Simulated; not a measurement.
# Hf4S8Br: the cost of one run

Method: DFT PBE+D3(BJ), scalar-relativistic, plane waves, PAW.

4 further runs of the same task are left out: 4 set aside as unsound or not needed.

## (1) The system as given

Symmetry: P-6m2, No. 187, hexagonal system. Conventional cell: a = 3.513 Å, b = 3.513 Å, c = 32.000 Å, α = 90.00°, β = 90.00°, γ = 120.00°. Hf (site symmetry -6m2) has 6 S at 2.56 Å in its first shell of neighbours. S (site symmetry 3m) has 3 Hf at 2.56 Å in its first shell of neighbours.

As a file:

```
Hf S
1.0
     3.51289    0.00000    0.00000
    -1.75645    3.04225    0.00000
     0.00000    0.00000   32.00000
Hf S
1 2
Direct
  0.00000 0.00000 0.50000
  0.33333 0.66667 0.54906
  0.33333 0.66667 0.45094
```

This sheet was relaxed beforehand with the same method; its gap on the mesh is 1.09 eV.

## (4) Setting up the map

Atoms count from 1 in the order of the input.

Br is moved over the surface cell at a fixed height above a rigid substrate; the origin of the map has the adsorbate above S5; the height is held at 2.20 Å.

- position of Br13 along the first surface vector, from above S5: 6 values from 0.000 to 0.833, periodic
- position of Br13 along the second surface vector, from above S5: 6 values from 0.000 to 0.833, periodic

Nothing else is relaxed. Points are written as (first, second).

The two vectors of the plane (Å): (3.513, 0.000, 0.000); (-1.756, 3.042, 0.000).

(The set-up runs are not shown.)

## (5) Point (0/6, 0/6) of the map's two axes

input.yaml reads:

```yaml
crystal:
  lattice:
    - [7.025786096, -1.0e-10, 0.0]
    - [-3.5128930479, 6.0845092407, 0.0]
    - [0.0, 0.0, 20.1400024614]
  atoms:
    - { symbol: Hf, position: [0.0, 0.0, 0.2765640789] }
    - { symbol: Hf, position: [0.0, 0.5, 0.2765640789] }
    - { symbol: Hf, position: [0.5, 0.0, 0.2765640789] }
    - { symbol: Hf, position: [0.5, 0.5, 0.2765640789] }
    - { symbol: S, position: [0.1666666667, 0.3333333333, 0.3545184503] }
    - { symbol: S, position: [0.1666666667, 0.8333333333, 0.3545184503] }
    - { symbol: S, position: [0.6666666667, 0.3333333333, 0.3545184503] }
    - { symbol: S, position: [0.6666666667, 0.8333333333, 0.3545184503] }
    - { symbol: S, position: [0.1666666667, 0.3333333333, 0.1986097076] }
    - { symbol: S, position: [0.1666666667, 0.8333333333, 0.1986097076] }
    - { symbol: S, position: [0.6666666667, 0.3333333333, 0.1986097076] }
    - { symbol: S, position: [0.6666666667, 0.8333333333, 0.1986097076] }
    - { symbol: Br, position: [0.1666666667, 0.3333333333, 0.4637537895], spin: 1.0 }
basis:
  ecutwfc: 420
kpoints:
  mp_grid: { grid: [6, 6, 1] }
hamiltonian:
  xc: pbe
  pseudopotentials: { kind: paw, paw: { folder: soft_1 } }
  dispersion: d3bj
scf:
  occupations: { method: gaussian, width: 0.05 }
output:
  forces: true
  eigenvalues: true
  populations: true
magnetization:
  spin_polarized: true
efield:
  axis: 3
  dipole_correction: true
  ramp_width: 0.04
```

On the command line:

```
dft run input.yaml --threads 2 --pin off --max-ram 6144MiB --backend cpu --events-out ev --progress --plain --runs-dir out
```

What time and memory should one allow on 2 threads of Arm Neoverse N1, shared host?

About 3.8 min, with a peak of 1.8 GiB.
